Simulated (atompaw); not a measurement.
**A PAW (atompaw) potential for W, from input to tests**

Aim: build the potential from the settings below, then test how well it stands in for the atom: scattering, ghost states and the plane-wave cutoff that it needs.

The numbers are computed with atompaw 4.2.0.5 (PBEsol, scalar-relativistic, spin-unpolarised reference atom).

### 1 Settings

The settings as typed:

| Item | Value |
| --- | --- |
| element | tungsten (W, Z = 74) |
| type | PAW |
| frozen core | [Kr] 4d10 4f14 5s2 |
| valence charge | 12 |
| reference configuration | 5p6 5d4 6s2 6p0 |
| partial waves | 6s (bound); 6s channel at 3.1 Ry; 5p (bound); 6p (bound, empty); 5d (bound); 5d channel at 0.05 Ry |
| local potential | ultrasoft scheme with l = 3 at 0 Ry, radius 2.30 bohr |
| core correction | smooth core density matched at 1.65 bohr |
| augmentation charge | besselshape compensation charge, radius 2.00 bohr; PAW radius 2.50 bohr; waves and projectors: bloechl |

### 2 Generation

Contents of W.input:

```
W 74
GGA-PBESOL scalarrelativistic loggrid 2001 logderivrange -5 5 251
6 6 5 4 0 0
6 1 0
5 2 4
0 0 0
c
c
c
c
c
v
c
c
c
v
v
c
c
v
c
2
2.50 2.00 2.30 1.65
y
3.1
n
n
y
0.05
n
bloechl besselshape
3 0 ultrasoft
PWSCFOUT
UPFDX 0.0125d0 UPFXMIN -7.d0 UPFZMESH 74.d0
END
```

The run is started by

```sh
$ atompaw < W.input > W.log
```

What the program wrote to the file W (summary file):

```text
 Completed calculations for W (AE)

 Exchange-correlation type: GGA, Perdew-Burke-Ernzerhof modified (PBEsol)

 Radial integration grid is logarithmic 
 r0 =   9.2376146E-05 h =   6.8358348E-03   n =      2001 rmax =   8.0000000E+01

 Scalar relativistic calculation

 AEatom converged in  40 iterations
   nz     =  74.00
   delta  =       4.402456695013E-15

 All Electron Orbital energies:         
  n  l      occupancy      energy
  1  0      2.0000000E+00 -5.1061409E+03
  2  0      2.0000000E+00 -8.8132707E+02
  3  0      2.0000000E+00 -2.0295870E+02
  4  0      2.0000000E+00 -4.1845828E+01
  5  0      2.0000000E+00 -5.8143267E+00
  6  0      2.0000000E+00 -4.2233549E-01
  2  1      6.0000000E+00 -7.7079195E+02
  3  1      6.0000000E+00 -1.7023225E+02
  4  1      6.0000000E+00 -3.1111192E+01
  5  1      6.0000000E+00 -3.1767309E+00
  6  1      0.0000000E+00 -9.7872870E-02
  3  2      1.0000000E+01 -1.3259231E+02
  4  2      1.0000000E+01 -1.7512287E+01
  5  2      4.0000000E+00 -3.3162951E-01
  4  3      1.4000000E+01 -2.4429680E+00

 Total energy
   Total                    :   -32275.53435874489514

 ---
 Completed calculations for W (SC)

 Exchange-correlation type: GGA, Perdew-Burke-Ernzerhof modified (PBEsol)

 Radial integration grid is logarithmic 
 r0 =   9.2376146E-05 h =   6.8358348E-03   n =      2001 rmax =   8.0000000E+01

 Scalar relativistic calculation

 SCatom converged in   5 iterations
   nz     =  74.00
   delta  =       7.834076535759E-17

 Valence Electron Orbital energies:         
  n  l      occupancy      energy
   6  0      2.0000000E+00 -4.2233549E-01
   5  1      6.0000000E+00 -3.1767309E+00
   6  1      0.0000000E+00 -9.7872870E-02
   5  2      4.0000000E+00 -3.3162951E-01

 Total energy
   Total                    :   -32275.53435870541580
   Valence                  :     -710.12920539034963

 PAW parameters: 
       lmax =            2
         rc =    2.5169772782546964     
        irc =         1495
   rc_shape =    2.0086580325401306     
    rc_vloc =    2.3029465825078974     
    rc_core =    1.6587325362611547     
   Vloc: Non norm-conserving form with l= 3;e=   0.0000E+00
   Projector type: Bloechl + Gram-Schmidt ortho.
   Bessel compensation charge shape zeroed at   2.0087E+00

 Number of basis functions     6
 No.   n  nodes  l      Energy         Cp coeff         Occ
  1    6    5    0   -0.4223355E+00 -0.1332705E+02  0.2000000E+01
  2  999    6    0    0.3100000E+01 -0.1569452E+02  0.0000000E+00
  3    5    3    1   -0.3176731E+01  0.5252070E+01  0.6000000E+01
  4    6    4    1   -0.9787287E-01  0.4397142E+01  0.0000000E+00
  5    5    2    2   -0.3316295E+00  0.4289823E+01  0.4000000E+01
  6  999    3    2    0.5000000E-01  0.2528386E+02  0.0000000E+00

 Eigenvalues of overlap operator (in the basis of projectors):
    1        1.40463285E-02
    2        2.97999540E-02
    3        1.20018880E+00
    4        1.43308037E+00
    5        5.35978407E+00
    6        9.60609795E+00

 Orbital leakage outside PAW augmentation regions
   orb  is_core?  %out_of_sphere
   1 0    T           0.00
   2 0    T           0.00
   3 0    T           0.00
   4 0    T           0.00
   5 0    T           0.16
   6 0    F          69.55
   2 1    T           0.00
   3 1    T           0.00
   4 1    T           0.00
   5 1    F           1.17
   6 1    F          92.25
   3 2    T           0.00
   4 2    T           0.00
   5 2    F          25.64
   4 3    T           0.04

 Summary of PAW energies
   Total valence energy     :   -710.12920717272812
   Smooth energy            :     57.70863102455981
   One center               :   -767.83783819728797
   Smooth kinetic           :     29.94869972615468
   Vloc energy              :     15.28487070290609
   Smooth exch-corr         :    -13.94431957465537
   One-center xc            :   -621.92602125830467
```

It took 24 s on 1 thread of Intel Xeon Platinum 8259CL at 2.50GHz, shared host.

All-electron and pseudo partial waves u(r) = r·R(r), from the program's wave files:

```csv
r (bohr),6p AE,6p PS
0.096,-0.0338,-0.0069
0.192,-0.0494,-0.0268
0.288,0.0758,-0.0571
0.385,0.1178,-0.0945
0.481,0.0691,-0.1338
0.577,-0.0155,-0.1707
0.673,-0.0968,-0.2011
0.769,-0.1570,-0.2218
0.865,-0.1914,-0.2307
0.962,-0.2018,-0.2271
1.058,-0.1924,-0.2112
1.154,-0.1680,-0.1845
1.250,-0.1333,-0.1488
1.346,-0.0918,-0.1064
1.442,-0.0464,-0.0596
1.538,0.0006,-0.0106
1.635,0.0481,0.0394
1.731,0.0940,0.0877
1.827,0.1380,0.1338
1.923,0.1796,0.1771
2.019,0.2185,0.2172
2.115,0.2545,0.2539
2.212,0.2879,0.2877
2.308,0.3181,0.3180
2.404,0.3454,0.3454
2.500,0.3700,0.3700
```

### 3 Scattering by logarithmic derivatives

Taken from the files of the generation run. The phase is arctan(r·u′/u) with u = r·R, unwrapped, with energies in Ry. A pole is an energy at which the radial function vanishes at the test radius. The pseudo phase is shifted by a multiple of π to meet the all-electron one at the reference energy. Levels narrower than the energy grid can be missing from the poles. The last column is the largest difference on the grid between −1 and +1 Ry.

```tsv
channel	radius (bohr)	reference (Ry)	poles AE	poles PS	window around the reference with phases within 0.05 rad (Ry)	largest difference near zero (rad)
s	2.52	-0.42	2.67	1.89, 2.67	below 1.9	0.004
p	2.52	-0.10	-3.05, 4.50	-3.05, 4.49	the whole range	0.000
d	2.52	-0.33	0.41	0.41, 1.87	below 1.4	0.008
```

Phases (rad) along the scan:

```csv
E (Ry),d AE,d PS,s AE,s PS
-5.00,1.388,1.386,1.384,1.370
-4.52,1.377,1.375,1.366,1.357
-4.04,1.365,1.363,1.347,1.340
-3.56,1.349,1.347,1.325,1.320
-3.08,1.329,1.327,1.298,1.293
-2.60,1.302,1.300,1.260,1.257
-2.12,1.261,1.259,1.207,1.204
-1.64,1.193,1.191,1.122,1.119
-1.16,1.041,1.039,0.965,0.963
-0.68,0.420,0.419,0.611,0.610
-0.20,-1.157,-1.157,-0.209,-0.209
0.28,-1.526,-1.527,-0.947,-0.950
0.76,-1.657,-1.659,-1.252,-1.255
1.24,-1.743,-1.766,-1.393,-1.397
1.72,-1.828,-3.714,-1.475,-1.483
2.20,-1.941,-4.883,-1.530,-4.669
2.68,-2.140,-4.983,-1.572,-4.713
3.16,-2.605,-5.084,-1.606,-4.748
3.64,-3.540,-5.228,-1.638,-4.780
4.12,-4.143,-5.477,-1.670,-4.811
4.60,-4.383,-5.947,-1.705,-4.845
```

### 4 Plane-wave convergence, by spherical Bessel functions

This step uses the generator's waves and projectors in a separate script. Basis: spherical Bessel functions vanishing at 20 bohr, q² up to the cutoff; potential fixed at the reference.

All-electron valence levels (Ry): 6s -0.4223, 5p -3.1767, 6p -0.0979, 5d -0.3316. The lowest levels of each channel (Ry) by cutoff; the last column sums, over occupied levels, occupation times the distance from the level at 400 Ry. A positive value at high cutoff is not a bound level.

```csv
cutoff (Ry),s #1,p #1,p #2,d #1,f #1,Σ f·Δε (mRy)
8,-0.4213,-2.7642,-0.0560,-0.2222,0.1100,2915.3
10,-0.4213,-2.9300,-0.0675,-0.2764,0.1100,1703.4
12,-0.4217,-3.0372,-0.0774,-0.3070,0.1100,937.3
15,-0.4221,-3.1253,-0.0887,-0.3218,0.1100,348.2
18,-0.4223,-3.1531,-0.0933,-0.3296,0.1100,149.9
25,-0.4223,-3.1743,-0.0974,-0.3315,0.1100,15.3
30,-0.4223,-3.1762,-0.0978,-0.3316,0.1100,3.3
35,-0.4223,-3.1766,-0.0978,-0.3316,0.1100,0.6
40,-0.4223,-3.1767,-0.0979,-0.3316,0.1100,0.2
45,-0.4223,-3.1767,-0.0979,-0.3316,0.1100,0.0
400,-0.4223,-3.1767,-0.0979,-0.3316,0.1100,0.0
```

The sum stays within 10 mRy from 30 Ry and within 1 mRy from 35 Ry. The sum leaves out empty levels, which can need more. Ghost test: no level below the all-electron spectrum of its channel (s, p, d, f tested).

### 5 What came out

| quantity | value |
| --- | --- |
| cutoffs for 10 and 1 mRy, occupied levels | 30 Ry and 35 Ry |
| bound ghosts | none found |
| largest phase difference near zero energy, channels read | 0.008 rad |
| lowest eigenvalue of the overlap (Bessel basis) | 0.009 (d) |
| share of valence orbitals outside the PAW sphere | 6s 70 %, 5p 1 %, 6p 92 %, 5d 26 % |
| UPF file | written |

The overlap operator is nearly singular (0.009). The potential is soft on the atom: the looser tolerance needs 30 Ry. The slowest occupied level is 5p: taken alone it needs 30 Ry to come within 1 mRy, against 21 Ry for 5d. No bound ghost shows below the valence levels. Near zero energy the phases of the channels with partial waves agree within 0.008 rad. The pseudo curves have poles with no partner nearby in the atom's: s at 1.89 Ry, d at 1.87 Ry. At positive energy that is a spurious or a displaced resonance. These are tests on the free atom; a crystal test is still owed.
